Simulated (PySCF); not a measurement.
# Ways to converge the SCF of GaP⁺ (quartet)

Do solver options change the result for GaP⁺ (quartet), or only the number of cycles?

Program: PySCF 2.14.0. Level of theory: each script names its method and basis. These are calculated values, not measurements.

1 further run of the same task is left out (it didn't finish).

### 1 The system as given

GaP⁺ (quartet): 2 atoms, charge 1, spin multiplicity 4.

Bond lengths: Ga1–P2 2.370 Å.

### 2 The run that the others are compared with

The input, input.py:

```python
from pyscf import gto, scf, mp

mol = gto.M(
    atom='Ga 0 0 0; P 0 0 2.37',
    basis='sbkjc',
    ecp={'Ga': 'sbkjc', 'P': 'sbkjc'},
    charge=1,
    spin=3,
    verbose=3,
)
mf = scf.UHF(mol)
mf = mf.density_fit(auxbasis='def2-universal-jkfit')
mf.kernel()
mp.MP2(mf, frozen=4).kernel()
mf.dip_moment()
print('orbital energies (hartree):', [e[max(0, n-3):n+3].round(4) for e, n in zip(mf.mo_energy, mol.nelec)])
```

The run is started by

```
$ python input.py
```

The log of this run is left out.

Base result: E(SCF) = -263.240111 Eh, E(MP2) − E(SCF) = -0.24461 Eh, ⟨S²⟩ = 3.785.

The bond length is a typed value, not an optimised one. The dipole of an ion depends on the origin. The quartet is typed in the script; nothing here shows that it is the ground state.

### 3 Point-group symmetry on

Edit 1 changes point-group symmetry: off → on.

Changes to input.py since step 2:

```diff
@@ -8,2 +8,3 @@
     spin=3,
+    symmetry=True,
     verbose=3,
```

The run is started by

```
$ python input.py
```

The program printed:

```text
converged SCF energy = -263.24011147169  <S^2> = 3.7846981  2S+1 = 4.0173116
E(DFUMP2) = -263.484717860469  E_corr = -0.244606388778652
E(SCS-DFUMP2) = -263.464548710206  E_corr = -0.224437238515888

WARN: System has nonzero charge 1; the dipole moment is origin-dependent.
Location of origin: [0. 0. 0.]

Dipole moment(X, Y, Z, Debye):  0.00000,  0.00000,  3.16678
orbital energies (hartree): [array([-0.619 , -0.619 , -0.5727, -0.1683, -0.1683, -0.073 ]), array([-1.4371, -0.8635, -0.6212, -0.2146, -0.2094, -0.2094])]
```

Wall time 1 s (1 thread, shared host).

Result: E(SCF) = -263.240111 Eh (no change), E(MP2) − E(SCF) = -0.24461 Eh, ⟨S²⟩ = 3.785.

### 4 DIIS space 4

Edit 2 changes DIIS space: default → 4.

Changes to input.py since step 2:

```diff
@@ -12,2 +12,3 @@
 mf = mf.density_fit(auxbasis='def2-universal-jkfit')
+mf.diis_space = 4
 mf.kernel()
```

The run is started by

```
$ python input.py
```

The program printed:

```text
WARN: HOMO 0.307835640113149 >= LUMO 0.111303849684194

WARN: HOMO -2.5395908416601 >= LUMO -3.34840958226193

WARN: HOMO -0.731841122896233 >= LUMO -0.756557141439453

converged SCF energy = -263.24011147152  <S^2> = 3.7847014  2S+1 = 4.0173132
E(DFUMP2) = -263.484717947165  E_corr = -0.244606475644988
E(SCS-DFUMP2) = -263.464548621034  E_corr = -0.224437149513978

WARN: System has nonzero charge 1; the dipole moment is origin-dependent.
Location of origin: [0. 0. 0.]

Dipole moment(X, Y, Z, Debye): -0.00000, -0.00000,  3.16660
orbital energies (hartree): [array([-0.619 , -0.619 , -0.5727, -0.1683, -0.1683, -0.073 ]), array([-1.4371, -0.8635, -0.6212, -0.2146, -0.2094, -0.2094])]
```

It took 1 s on 1 thread, shared host.

Outcome: E(SCF) = -263.240111 Eh (no change), E(MP2) − E(SCF) = -0.24461 Eh, ⟨S²⟩ = 3.785.

### 5 Initial guess chk

Edit 3 changes initial guess: minao → chk.

Changes to input.py since step 2:

```diff
@@ -12,2 +12,3 @@
 mf = mf.density_fit(auxbasis='def2-universal-jkfit')
+mf.init_guess = 'chk'
 mf.kernel()
```

The run is started by

```
$ python input.py
```

The program printed:

```text
WARN: HOMO 0.307835640113149 >= LUMO 0.111303849684194

WARN: HOMO -2.5395908416601 >= LUMO -3.34840958226193

WARN: HOMO -0.731841122896233 >= LUMO -0.756557141439453

converged SCF energy = -263.24011147169  <S^2> = 3.7846981  2S+1 = 4.0173116
E(DFUMP2) = -263.484717838489  E_corr = -0.24460636679932
E(SCS-DFUMP2) = -263.464548693103  E_corr = -0.224437221412741

WARN: System has nonzero charge 1; the dipole moment is origin-dependent.
Location of origin: [0. 0. 0.]

Dipole moment(X, Y, Z, Debye):  0.00000,  0.00000,  3.16678
orbital energies (hartree): [array([-0.619 , -0.619 , -0.5727, -0.1683, -0.1683, -0.073 ]), array([-1.4371, -0.8635, -0.6212, -0.2146, -0.2094, -0.2094])]
```

It took 1 s on 1 thread, shared host.

Result: E(SCF) = -263.240111 Eh (no change), E(MP2) − E(SCF) = -0.24461 Eh, ⟨S²⟩ = 3.785.

### 6 Initial guess core

Edit 4 changes initial guess: minao → core.

Changes to input.py since step 2:

```diff
@@ -12,2 +12,3 @@
 mf = mf.density_fit(auxbasis='def2-universal-jkfit')
+mf.init_guess = 'core'
 mf.kernel()
```

The run is started by

```
$ python input.py
```

The program printed:

```text
WARN: HOMO 0.307835640113149 >= LUMO 0.111303849684194

WARN: HOMO -2.5395908416601 >= LUMO -3.34840958226193

WARN: HOMO -0.731841122896233 >= LUMO -0.756557141439453

converged SCF energy = -263.24011147169  <S^2> = 3.7846981  2S+1 = 4.0173116
E(DFUMP2) = -263.484717838489  E_corr = -0.24460636679932
E(SCS-DFUMP2) = -263.464548693103  E_corr = -0.224437221412741

WARN: System has nonzero charge 1; the dipole moment is origin-dependent.
Location of origin: [0. 0. 0.]

Dipole moment(X, Y, Z, Debye):  0.00000,  0.00000,  3.16678
orbital energies (hartree): [array([-0.619 , -0.619 , -0.5727, -0.1683, -0.1683, -0.073 ]), array([-1.4371, -0.8635, -0.6212, -0.2146, -0.2094, -0.2094])]
```

Wall time 1 s (1 thread, shared host).

Outcome: E(SCF) = -263.240111 Eh (no change), E(MP2) − E(SCF) = -0.24461 Eh, ⟨S²⟩ = 3.785.

### 7 All runs together

```csv
run,E(SCF) (hartree),from base (eV),after the SCF
base,-263.240111,0,"MP2 correlation -6.656 eV, core frozen"
point-group symmetry on,-263.240111,0.0000,"MP2 correlation -6.656 eV, core frozen"
DIIS space 4,-263.240111,0.0000,"MP2 correlation -6.656 eV, core frozen"
initial guess chk,-263.240111,0.0000,"MP2 correlation -6.656 eV, core frozen"
initial guess core,-263.240111,0.0000,"MP2 correlation -6.656 eV, core frozen"
```

Wall time on 1 thread, shared host, start-up included: base 1 s; point-group symmetry on 1 s; DIIS space 4 1 s; initial guess chk 1 s; initial guess core 1 s.

**Reading.** The SCF energy stays the same, to the digits that matter, with point-group symmetry on or DIIS space 4 or initial guess chk or initial guess core. PySCF falls back to minao for a guess that it doesn't know or can't read, so that run repeats the base.
